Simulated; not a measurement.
# Sn5GeO6: further runs on a relaxed guess, part 2 of 3

Aim: for this structure of Sn5GeO6, see whether it has a gap, which orbitals make up the states near it and how charge is shared, tighten the relaxation and compute its phonons.

DFT PBE, scalar-relativistic, plane waves, PAW.

### 3 Relaxing to 0.001 eV/Å, on the response runs' mesh and smearing

input.yaml

```yaml
crystal:
  lattice:
    - [3.8300161087, 0.0, 0.0]
    - [0.0, 3.8300161087, 0.0]
    - [0.0, 0.0, 14.9734698646]
  atoms:
    - { symbol: Sn, position: [0.5, 0.5, 0.0707665444] }
    - { symbol: Sn, position: [0.5, 0.5, 0.4097330198] }
    - { symbol: Sn, position: [0.5, 0.5, 0.7512179895] }
    - { symbol: Sn, position: [0.0, 0.0, 0.2531638487] }
    - { symbol: Sn, position: [0.0, 0.0, 0.5943593594] }
    - { symbol: Ge, position: [0.0, 0.0, 0.9280215992] }
    - { symbol: O, position: [0.0, 0.5, 0.9924968065] }
    - { symbol: O, position: [0.0, 0.5, 0.3313596328] }
    - { symbol: O, position: [0.0, 0.5, 0.6725123804] }
    - { symbol: O, position: [0.5, 0.0, 0.9924968065] }
    - { symbol: O, position: [0.5, 0.0, 0.3313596328] }
    - { symbol: O, position: [0.5, 0.0, 0.6725123804] }
basis:
  ecutwfc: 420
kpoints:
  mp_grid: { grid: [8, 8, 2] }
hamiltonian:
  xc: pbe
scf:
  occupations: { method: fixed }
output:
  forces: true
  stress: true
  eigenvalues: true
relax:
  adjacent_minimum: "off"
  f_tol: 0.001
  max_steps: 60
  cell: { stress_tol: 0.01 }
```

The run is started by

```sh
dft run input.yaml --threads 1 --pin off --max-ram 2560MiB --backend cpu --events-out ev --progress --plain --runs-dir out
```

Output:

```text
Warning: RAYON_NUM_THREADS=1 ignored (pool sized by the plan → 1); use --threads N
Engine: dft, x86_64-unknown-linux-gnu
Pseudopotentials: kind: paw
Pseudopotential: Sn, paw, valence charge 14, recommended cutoff 420 eV (normal), Sn.paw
Pseudopotential: Ge, paw, valence charge 14, recommended cutoff 420 eV (normal), Ge.paw
Pseudopotential: O, paw, valence charge 6, recommended cutoff 420 eV (normal), O.paw
Functional definition: PBE
  parameter kappa = 0.804
  parameter beta = 0.06672455060314922
  exchange = pbe_x(kappa = kappa, mu = beta*pi^2/3)
  correlation = pbe_c(beta = beta)
Crystal: 12 atoms, lattice volume = 219.646 Å³
Basis set: ecut = 420 eV, 4275 PW (Γ), exchange–correlation on 54×54×216 points (8 copies of the dense FFT grid, shifted against one another)
Bands: 72, of which v1, the nominal top of the filled ones, is band 60 counted from 1 (59 counted from 0)
Symmetry: 8 space group operations
Space group: P4mm (ITA 99), of the structure as read, at distance tolerance 6.0e-5 Å
k-points: 30 of 128
Non-local potential: Sn, projectors of the file, l = 0: 2, l = 1: 2, l = 2: 2, l = 3: 2
Non-local potential: Ge, projectors of the file, l = 0: 2, l = 1: 2, l = 2: 3, l = 3: 1
Non-local potential: O, projectors of the file, l = 0: 2, l = 1: 2, l = 2: 1
PAW form: soft (Blöchl's): semilocal exchange-correlation on the pseudo side does not see the compensation charge
PAW one-centre angular grid: Sn, 590 points (default); XC on 64 Gauss nodes
PAW one-centre angular grid: Ge, 590 points (default); XC on 64 Gauss nodes
PAW one-centre angular grid: O, 110 points (default); XC on 64 Gauss nodes
Initial density: superposition of atomic densities (neutral atoms: chi_scale 0, normalization atom), corrected by the library's trained network
Initial wavefunctions: pseudopotential atomic-orbital guess
Functional: x = pbe(κ = 0.804, μ = 0.2195149727645171), c = pbe(β = 0.06672455060314922)
SCF iter   1: F=—  HF=-37820.462281 eV  |F-HF|=—  |Δ(HF+E_count)|=         —  Δρ=1.71e-3  dr2=2.03e-2  ethr=1.77e-3  ⟨swp⟩=5.0  Hψ=7741  notcnv=0  defer=270
preconditioner: auto → Resta (q_TF=auto, 2.467 Å⁻¹)  ε∞=3.3  [insulator: Δε(μ)=0.698 eV  Ē_g=18.226 eV  n_scr=58 (ndim 8)  ℏωp=27.4 eV  f_vac=0.033  ε∞_Penn≈3.3]
SCF iter   2: F=—  HF=-37820.460894 eV  |F-HF|=—  |Δ(HF+E_count)|=   1.39e-3  Δρ=1.02e-3  dr2=2.17e-3  ethr=1.69e-5  ⟨swp⟩=2.7  Hψ=3350  notcnv=0  defer=300
SCF iter   3: F=—  HF=-37820.461726 eV  |F-HF|=—  |Δ(HF+E_count)|=   8.32e-4  Δρ=5.43e-4  dr2=5.95e-4  ethr=1.81e-6  ⟨swp⟩=2.0  Hψ=3849  notcnv=0  defer=300
SCF iter   4: F=—  HF=-37820.461947 eV  |F-HF|=—  |Δ(HF+E_count)|=   2.20e-4  Δρ=2.88e-4  dr2=1.78e-4  ethr=4.96e-7  ⟨swp⟩=2.0  Hψ=3847  notcnv=0  defer=300
SCF iter   5: F=—  HF=-37820.461985 eV  |F-HF|=—  |Δ(HF+E_count)|=   3.81e-5  Δρ=6.64e-5  dr2=1.26e-5  ethr=1.49e-7  ⟨swp⟩=2.0  Hψ=2877  notcnv=0  defer=179
SCF iter   6: F=—  HF=-37820.461868 eV  |F-HF|=—  |Δ(HF+E_count)|=   1.17e-4  Δρ=2.81e-5  dr2=1.47e-6  ethr=1.05e-8  ⟨swp⟩=2.0  Hψ=3789  notcnv=0  defer=171
SCF iter   7: F=—  HF=-37820.461870 eV  |F-HF|=—  |Δ(HF+E_count)|=   1.83e-6  Δρ=9.34e-6  dr2=1.95e-7  ethr=1.23e-9  ⟨swp⟩=2.0  Hψ=3789  notcnv=0  defer=171
SCF iter   8: F=-37820.461870 eV  HF=-37820.461870 eV  |F-HF|=5.22e-8  |Δ(HF+E_count)|=   2.54e-7  Δρ=6.11e-6  dr2=8.35e-8  ethr=8.33e-11  ⟨swp⟩=12.4  Hψ=10440  notcnv=0
SCF 1 converged in 8 iterations: F = -37820.461870 eV  dr2 = 8.35e-8
relax step   1: F+E_penalty+E_count = -37820.46186973 eV  Δ(F+E_penalty+E_count) = +0.000e0 eV  max|allowed force component| = 2.322e-3 eV/Å  Δτ_max = 0.0000 Å  P = +0.006 GPa  Ω = 219.646 Å³  (8 SCF iters, dr2 threshold 1.00e-7 eV, accepted)
Crystal: 12 atoms, lattice volume = 219.851 Å³
Initial density: handed on by an earlier stage of this run
Initial wavefunctions: those handed on with the density
iter 1 solved again at ethr=4.74e-8 eV; its pass at ethr=3.10e-3 eV (dr2=5.68e-5 eV) is discarded
SCF iter   1: F=—  HF=-37820.461457 eV  |F-HF|=—  |Δ(HF+E_count)|=         —  Δρ=2.10e-4  dr2=5.71e-5  ethr=4.74e-8  ⟨swp⟩=2.9  Hψ=7971  notcnv=0  defer=285
preconditioner: auto → Resta (q_TF=auto, 2.466 Å⁻¹)  ε∞=3.3  [insulator: Δε(μ)=0.707 eV  Ē_g=18.235 eV  n_scr=58 (ndim 8)  ℏωp=27.4 eV  f_vac=0.032  ε∞_Penn≈3.3]
SCF iter   2: F=—  HF=-37820.461485 eV  |F-HF|=—  |Δ(HF+E_count)|=   2.88e-5  Δρ=1.07e-4  dr2=1.18e-5  ethr=4.74e-8  ⟨swp⟩=2.3  Hψ=3204  notcnv=0  defer=171
SCF iter   3: F=—  HF=-37820.461483 eV  |F-HF|=—  |Δ(HF+E_count)|=   2.55e-6  Δρ=4.35e-5  dr2=3.27e-6  ethr=9.87e-9  ⟨swp⟩=2.0  Hψ=3769  notcnv=0  defer=171
SCF iter   4: F=—  HF=-37820.461337 eV  |F-HF|=—  |Δ(HF+E_count)|=   1.45e-4  Δρ=1.16e-5  dr2=2.73e-7  ethr=2.72e-9  ⟨swp⟩=2.0  Hψ=3145  notcnv=0  defer=171
SCF iter   5: F=—  HF=-37820.461338 eV  |F-HF|=—  |Δ(HF+E_count)|=   4.71e-8  Δρ=3.01e-6  dr2=2.39e-8  ethr=2.28e-10  ⟨swp⟩=2.0  Hψ=3789  notcnv=0  defer=171
SCF iter   6: F=—  HF=-37820.461338 eV  |F-HF|=—  |Δ(HF+E_count)|=   7.31e-9  Δρ=1.13e-6  dr2=3.41e-9  ethr=1.99e-11  ⟨swp⟩=2.0  Hψ=3789  notcnv=0  defer=171
SCF iter   7: F=-37820.461338 eV  HF=-37820.461338 eV  |F-HF|=3.64e-11  |Δ(HF+E_count)|=   2.20e-9  Δρ=5.45e-7  dr2=7.75e-10  ethr=1.00e-12  ⟨swp⟩=11.2  Hψ=11832  notcnv=0
SCF 2 converged in 7 iterations: F = -37820.461338 eV  dr2 = 7.75e-10
relax step   2: F+E_penalty+E_count = -37820.46133755 eV  Δ(F+E_penalty+E_count) = +5.322e-4 eV  max|allowed force component| = 4.554e-3 eV/Å  Δτ_max = 0.0034 Å  P = +0.002 GPa  Ω = 219.851 Å³  energy of the carried Pulay correction = -5.408e-4 eV  (7 SCF iters, dr2 threshold 9.21e-10 eV, accepted)
Crystal: 12 atoms, lattice volume = 219.841 Å³
iter 1 solved again at ethr=4.11e-8 eV; its pass at ethr=3.10e-3 eV (dr2=4.93e-5 eV) is discarded
SCF iter   1: F=—  HF=-37820.461498 eV  |F-HF|=—  |Δ(HF+E_count)|=         —  Δρ=2.10e-4  dr2=4.94e-5  ethr=4.11e-8  ⟨swp⟩=2.0  Hψ=6838  notcnv=0  defer=244
preconditioner: auto → Resta (q_TF=auto, 2.466 Å⁻¹)  ε∞=3.3  [insulator: Δε(μ)=0.706 eV  Ē_g=18.233 eV  n_scr=58 (ndim 8)  ℏωp=27.4 eV  f_vac=0.032  ε∞_Penn≈3.3]
SCF iter   2: F=—  HF=-37820.461516 eV  |F-HF|=—  |Δ(HF+E_count)|=   1.75e-5  Δρ=1.06e-4  dr2=1.08e-5  ethr=4.11e-8  ⟨swp⟩=2.0  Hψ=3189  notcnv=0  defer=171
SCF iter   3: F=—  HF=-37820.461510 eV  |F-HF|=—  |Δ(HF+E_count)|=   6.09e-6  Δρ=2.97e-5  dr2=1.83e-6  ethr=9.01e-9  ⟨swp⟩=2.0  Hψ=3786  notcnv=0  defer=171
SCF iter   4: F=—  HF=-37820.461368 eV  |F-HF|=—  |Δ(HF+E_count)|=   1.42e-4  Δρ=1.42e-5  dr2=4.70e-7  ethr=1.53e-9  ⟨swp⟩=2.0  Hψ=3789  notcnv=0  defer=171
SCF iter   5: F=—  HF=-37820.461368 eV  |F-HF|=—  |Δ(HF+E_count)|=   1.92e-8  Δρ=3.65e-6  dr2=3.19e-8  ethr=3.91e-10  ⟨swp⟩=2.0  Hψ=2861  notcnv=0  defer=171
SCF iter   6: F=—  HF=-37820.461368 eV  |F-HF|=—  |Δ(HF+E_count)|=   4.24e-9  Δρ=1.26e-6  dr2=4.91e-9  ethr=2.66e-11  ⟨swp⟩=2.0  Hψ=3789  notcnv=0  defer=171
SCF iter   7: F=-37820.461368 eV  HF=-37820.461368 eV  |F-HF|=2.26e-10  |Δ(HF+E_count)|=   3.00e-9  Δρ=6.08e-7  dr2=1.20e-9  ethr=1.08e-12  ⟨swp⟩=10.8  Hψ=11687  notcnv=0
SCF 3 converged in 7 iterations: F = -37820.461368 eV  dr2 = 1.20e-9
relax step   3: F+E_penalty+E_count = -37820.46136758 eV  Δ(F+E_penalty+E_count) = -3.003e-5 eV  max|allowed force component| = 1.706e-3 eV/Å  Δτ_max = 0.0029 Å  P = -0.002 GPa  Ω = 219.841 Å³  energy of the carried Pulay correction = -5.146e-4 eV  (7 SCF iters, dr2 threshold 1.30e-9 eV, accepted)
[... 12 lines left out ...]
relax step   4: F+E_penalty+E_count = -37820.46150010 eV  Δ(F+E_penalty+E_count) = -1.325e-4 eV  max|allowed force component| = 1.650e-3 eV/Å  Δτ_max = 0.0017 Å  P = -0.001 GPa  Ω = 219.791 Å³  energy of the carried Pulay correction = -3.829e-4 eV  (8 SCF iters, dr2 threshold 1.82e-10 eV, accepted)
[... 11 lines left out ...]
relax step   5: F+E_penalty+E_count = -37820.46145373 eV  Δ(F+E_penalty+E_count) = +4.637e-5 eV  max|allowed force component| = 2.657e-4 eV/Å  Δτ_max = 0.0004 Å  P = +0.001 GPa  Ω = 219.809 Å³  energy of the carried Pulay correction = -4.299e-4 eV  (7 SCF iters, dr2 threshold 1.70e-10 eV, accepted)
Initial wavefunctions: pseudopotential atomic-orbital guess (no wavefunctions were taken with the density)
iter 1 solved again at ethr=9.32e-8 eV; its pass at ethr=3.10e-3 eV (dr2=1.12e-4 eV) is discarded
SCF iter   1: F=—  HF=-37820.461804 eV  |F-HF|=—  |Δ(HF+E_count)|=         —  Δρ=3.91e-5  dr2=7.77e-8  ethr=9.32e-8  ⟨swp⟩=3.1  Hψ=12825  notcnv=0  defer=300
preconditioner: auto → Resta (q_TF=auto, 2.466 Å⁻¹)  ε∞=3.3  [insulator: Δε(μ)=0.704 eV  Ē_g=18.237 eV  n_scr=58 (ndim 8)  ℏωp=27.4 eV  f_vac=0.032  ε∞_Penn≈3.3]
SCF iter   2: F=—  HF=-37820.461742 eV  |F-HF|=—  |Δ(HF+E_count)|=   6.13e-5  Δρ=1.98e-5  dr2=2.47e-8  ethr=6.47e-11  ⟨swp⟩=3.1  Hψ=4263  notcnv=0  defer=271
SCF iter   3: F=—  HF=-37820.461760 eV  |F-HF|=—  |Δ(HF+E_count)|=   1.75e-5  Δρ=5.06e-6  dr2=1.96e-8  ethr=2.06e-11  ⟨swp⟩=2.0  Hψ=3724  notcnv=0  defer=271
SCF iter   4: F=—  HF=-37820.461761 eV  |F-HF|=—  |Δ(HF+E_count)|=   7.52e-7  Δρ=7.89e-7  dr2=8.15e-10  ethr=1.63e-11  ⟨swp⟩=2.0  Hψ=2600  notcnv=0  defer=271
SCF iter   5: F=—  HF=-37820.461761 eV  |F-HF|=—  |Δ(HF+E_count)|=   1.16e-8  Δρ=1.76e-7  dr2=6.67e-11  ethr=1.00e-12  ⟨swp⟩=2.0  Hψ=2768  notcnv=0  defer=271
SCF iter   6: F=—  HF=-37820.461761 eV  |F-HF|=—  |Δ(HF+E_count)|=  2.18e-11  Δρ=7.91e-8  dr2=1.21e-11  ethr=1.00e-12  ⟨swp⟩=1.0  Hψ=1989  notcnv=0  defer=271
SCF iter   7: F=-37820.461761 eV  HF=-37820.461761 eV  |F-HF|=2.91e-11  |Δ(HF+E_count)|=    0.00e0  Δρ=1.95e-8  dr2=4.37e-13  ethr=1.00e-12  ⟨swp⟩=13.4  Hψ=12144  notcnv=0
SCF 6 converged in 7 iterations: F = -37820.461761 eV  dr2 = 4.37e-13
relax step   6: F+E_penalty+E_count = -37820.46176073 eV  Δ(F+E_penalty+E_count) = -3.070e-4 eV  max|allowed force component| = 2.546e-4 eV/Å  Δτ_max = 0.0000 Å  P = +0.004 GPa  Ω = 219.809 Å³  stress off target by 5.99e-3 GPa  SCF on the basis re-selected at this cell (its energy is not comparable with the rows above)  (7 SCF iters)
basis re-selected at this cell: Δ(F+E_penalty+E_count) = -3.070e-4 eV, ΔP = +0.003 GPa vs the last step (what re-selecting the basis moved, of the pressure what is left beyond the Pulay correction that the steps carried, after the strain that the cell walked since its last selection, with what the two solves' SCF thresholds leave and, on support functions, any second-order correction that the steps lacked; it is no measure of the basis error at this ecutwfc). This SCF's stress stands 5.99e-3 GPa from its target on what of the cell is left free (relax.cell.stress_tol is 1.00e-2 GPa) and its largest allowed force component is 2.55e-4 eV/Å (relax.f_tol is 1.00e-3 eV/Å): within both
SCF converged after 7 iterations
Free energy (F): -37820.461761 eV
Harris-Foulkes:  -37820.461761 eV  (|F-HF|=2.91e-11)
Internal energy: -37820.461761 eV  (E = F + TS)
E sigma→0 (E₀):  -37820.461761 eV
Fermi energy:    8.505165 eV
--- Per-component energies (eV) ---
  E_band       = -718.147928
  E_kinetic    = 2088.849233
  E_local      = -10172.894247  (includes V_loc(G=0)·N_el)
  E_nonlocal   = 542.444201
  E_hartree    = 5111.723884
  E_xc         = -2429.625887
  E_vxc        = -1107.063523  (∫ρ·V_xc dr)
  E_paw        = -23644.342905  (= ΣΔE_a)
  E_vpaw       = -2292.946024  (= ΣTr[D̂ρ^β])
  E_aug_tail   = 0.014675  (compensation charges beyond the density's cutoff)
  E_ewald      = -9316.630716
  E_smearing   = -0.000000  (= −TS)
  E_closure    = -0.000000  (closes the sum)
  Σ components = -37820.461761   (vs F -37820.461761, Δ=0.00e0)
--- Forces (eV/Å), atoms counted from 1 ---
  atom   1  Sn     0.00000000     0.00000000    -0.00005302
  atom   2  Sn    -0.00000000     0.00000000     0.00004176
  atom   3  Sn    -0.00000000     0.00000000     0.00012102
  atom   4  Sn     0.00000000     0.00000000    -0.00000469
  atom   5  Sn    -0.00000000     0.00000000     0.00001407
  atom   6  Ge     0.00000000     0.00000000    -0.00025463
  atom   7  O     -0.00000000     0.00000000     0.00009591
  atom   8  O     -0.00000000     0.00000000     0.00000099
  atom   9  O     -0.00000000     0.00000000    -0.00002927
  atom  10  O      0.00000000     0.00000000     0.00009591
  atom  11  O      0.00000000     0.00000000     0.00000099
  atom  12  O      0.00000000     0.00000000    -0.00002927
  max |Σ_I F_I| component: 2.38e-7 eV/Å
--- Stress (GPa, compression-positive) ---
        0.005989       0.000000      -0.000000
        0.000000       0.005989       0.000000
       -0.000000       0.000000      -0.001279
  P = ⅓ Tr σ = 0.0036 GPa (0.036 kbar)
--- Band table (eV; the first three rows and the last of 30) ---
  k-point 0: bands = ["-16.2562", "-16.1985", "-16.1873", "-16.1873", "-16.1757", "-13.0990", "-13.0785", "-12.9263", "-12.7358", "-12.7190", "-12.7034", "-12.7034", "-12.6843", "-12.6838", "-12.6838", "-12.6685", "-12.6664", "-12.6581", "-12.6556", "-12.6556", "-12.6485", "-12.6411", "-12.6365", "-12.6315", "-12.6256", "-12.6184", "-12.6184", "-12.6086", "-12.5995", "-12.5995", "-11.2311", "-11.1296", "-11.1010", "-8.8585", "-8.6510", "-8.6295", "0.0394", "0.1821", "1.1285", "2.3827", "2.4752", "2.4752", "2.8435", "2.8435", "2.8881", "2.8881", "4.1783", "4.4607", "5.4323", "5.4432", "5.4863", "5.6216", "5.6216", "5.8172", "5.8172", "5.8456", "5.8456", "7.2015", "7.6568", "8.4562", "9.9269", "10.5643", "10.7684", "12.1856", "12.1856", "12.2796", "12.2796", "12.3698", "12.7864", "12.8765", "13.6669", "13.6669"]
  k-point 1: bands = ["-16.2562", "-16.1985", "-16.1873", "-16.1873", "-16.1757", "-13.0990", "-13.0785", "-12.9263", "-12.7358", "-12.7190", "-12.7034", "-12.7034", "-12.6843", "-12.6837", "-12.6837", "-12.6685", "-12.6664", "-12.6581", "-12.6557", "-12.6557", "-12.6485", "-12.6412", "-12.6363", "-12.6315", "-12.6257", "-12.6183", "-12.6183", "-12.6086", "-12.5995", "-12.5995", "-11.2310", "-11.1299", "-11.1008", "-8.8585", "-8.6510", "-8.6296", "-0.0906", "0.5876", "0.7104", "2.4752", "2.4752", "2.8415", "2.8415", "2.8897", "2.8897", "2.9847", "3.2327", "5.1216", "5.4242", "5.4567", "5.4808", "5.6215", "5.6215", "5.8171", "5.8171", "5.8454", "5.8454", "6.7530", "7.9298", "8.4985", "9.9214", "10.6023", "10.6647", "11.9931", "11.9931", "12.3112", "12.7976", "12.8714", "12.8714", "12.9257", "12.9257", "13.0123"]
  k-point 2: bands = ["-16.2533", "-16.1989", "-16.1902", "-16.1873", "-16.1744", "-13.0916", "-13.0713", "-12.9177", "-12.7351", "-12.7182", "-12.7045", "-12.7039", "-12.6894", "-12.6888", "-12.6843", "-12.6821", "-12.6725", "-12.6715", "-12.6687", "-12.6566", "-12.6547", "-12.6525", "-12.6456", "-12.6353", "-12.6317", "-12.6270", "-12.6170", "-12.6107", "-12.6001", "-12.5938", "-11.1271", "-11.0066", "-10.9784", "-8.9354", "-8.7239", "-8.7022", "0.0872", "0.2588", "1.0700", "2.3219", "2.5411", "2.5712", "2.8187", "2.8733", "2.9409", "2.9840", "3.8408", "4.0774", "5.2444", "5.2584", "5.2882", "5.4788", "5.6404", "5.6821", "5.7103", "5.8487", "5.9718", "7.3952", "7.7691", "8.5052", "10.2040", "10.8738", "11.1288", "11.3418", "11.3932", "12.3313", "12.4276", "12.4297", "13.2851", "13.4317", "13.6185", "13.7541"]
  k-point 29: bands = ["-16.2080", "-16.2080", "-16.2050", "-16.2049", "-16.1655", "-13.0331", "-13.0331", "-13.0116", "-13.0116", "-12.8334", "-12.8334", "-12.7074", "-12.7028", "-12.6986", "-12.6928", "-12.6809", "-12.6724", "-12.6671", "-12.6636", "-12.6583", "-12.6452", "-12.6138", "-12.6138", "-12.6016", "-12.5951", "-12.5930", "-12.5918", "-12.5918", "-12.5877", "-12.5754", "-9.7468", "-9.7468", "-9.5129", "-9.5129", "-9.4860", "-9.4860", "-1.0722", "0.0060", "0.0226", "0.0368", "0.0676", "0.1054", "3.5143", "3.5143", "3.7393", "3.7393", "3.8094", "3.8094", "6.0790", "6.2456", "6.2885", "6.4578", "6.4639", "6.4686", "6.4887", "6.4961", "6.5714", "6.7221", "6.7317", "6.8377", "9.4871", "9.4871", "9.6600", "9.6600", "11.4097", "11.4097", "12.4753", "12.4753", "13.4019", "13.5087", "13.5157", "13.7690"]
--- Relaxed structure (5 steps of the walk, 5 accepted, 1 SCFs on fresh bases) ---
  F+E_penalty+E_count = -37820.46176073 eV   max|allowed force component| = 2.546e-4 eV/Å   (the final SCF, on the basis selected at the relaxed cell)
  cell:  # Å, volume = 219.8087 Å³
    - [3.829877853391543, 0.0, -3.8968772714906216e-33]
    - [0.0, 3.829877853391543, 0.0]
    - [-1.5234863962625686e-32, 0.0, 14.985628401364547]
  atoms:
    - { symbol: Sn, position: [0.5, 0.5, 0.07077165116364958] }
    - { symbol: Sn, position: [0.5, 0.5, 0.4096318434175669] }
    - { symbol: Sn, position: [0.5, 0.5, 0.7511565137481844] }
    - { symbol: Sn, position: [-1.5714114263224198e-33, 0.0, 0.25318029907195316] }
    - { symbol: Sn, position: [-1.6154109462594466e-33, 0.0, 0.594410882028377] }
    - { symbol: Ge, position: [-1.6971243404282123e-33, 0.0, 0.9281248183694316] }
    - { symbol: O, position: [-7.165636104030228e-34, 0.5, 0.9925513575751382] }
    - { symbol: O, position: [-4.902803650125944e-34, 0.5, 0.33131132753075715] }
    - { symbol: O, position: [-6.034219877078088e-34, 0.5, 0.6724993111945236] }
    - { symbol: O, position: [0.5, 0.0, 0.9925513575751382] }
    - { symbol: O, position: [0.5, 0.0, 0.33131132753075715] }
    - { symbol: O, position: [0.5, 0.0, 0.6724993111945236] }
```

Wall time 3.8 min (1 thread of Intel Xeon Platinum 8488C (Sapphire Rapids), shared host); peak memory 0.7 GiB.

Step by step:

| step | energy from step 1 (eV/cell) | largest force component (eV/Å) | pressure (GPa) | volume (Å³) |
| --- | --- | --- | --- | --- |
| 1 | 0.0000 | 0.0023 | 0.01 | 219.65 |
| 2 | 0.0005 | 0.0046 | 0.00 | 219.85 |
| 3 | 0.0005 | 0.0017 | 0.00 | 219.84 |
| 4 | 0.0004 | 0.0016 | 0.00 | 219.79 |
| 5 | 0.0004 | 0.0003 | 0.00 | 219.81 |
| 6 | 0.0001 | 0.0003 | 0.00 | 219.81 |

Step 1 is the start. Step 6 repeats the geometry before it on a plane-wave basis chosen anew for that cell, so its energy need not be comparable with the rows above.

|  | before | after | change |
| --- | --- | --- | --- |
| a (Å) | 3.830 | 3.830 | 0.0 % |
| b (Å) | 3.830 | 3.830 | 0.0 % |
| c (Å) | 14.973 | 14.986 | +0.1 % |
| volume (Å³/atom) | 18.30 | 18.32 | +0.1 % |
| shortest distance (Å) | 2.145 | 2.145 | 0.0 % |
| space group (0.01 Å) | P4mm | P4mm | same |

The run keeps the 8 symmetry operations of the start, so it could not have lowered the symmetry.

(Part 2 of 3 ends here.)
